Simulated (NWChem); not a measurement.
Species: trans-dichloroethylene (C2H2Cl2); SMILES C(/Cl)=C\Cl

Results from NWChem. Medium grid unless said otherwise, to which SCAN and Minnesota functionals are sensitive. Geometry: optimised at PBE0/def2-SVP. Hybrids' shares of exact exchange are those that their runs print; pure functionals count as 0. The functionals differ in more than this share.

```csv
row,share of exact exchange,orbital gap (eV)
"LDA (Slater exchange, VWN5)/def2-TZVPD",0.00,4.42
PBE/def2-TZVPD,0.00,4.49
B3LYP/def2-TZVPD,0.20,6.15
PBE0/def2-TZVPD,0.25,6.60
M06-2X/def2-TZVPD,0.54,withheld
Hartree-Fock/def2-TZVPD,1.00,11.65
```

Question: Fit a straight line of the last column on the one before it, predict the withheld value, and compare with the run.

Answer: 
1. Means of the 5 shown rows: x = 0.290, y = 6.662. Slope Σ(x − x̄)(y − ȳ)/Σ(x − x̄)² = 4.870/0.6820 = 7.141; intercept 4.591.
2. The shown rows scatter about the line by 0.151 (root mean square); the largest residual is +0.22, at PBE0/def2-TZVPD.
3. At x = 0.54 (M06-2X/def2-TZVPD; inside the shown range) the line gives 8.45.
4. The run gives 8.67, +0.22 from the line, 1.5 times the scatter.
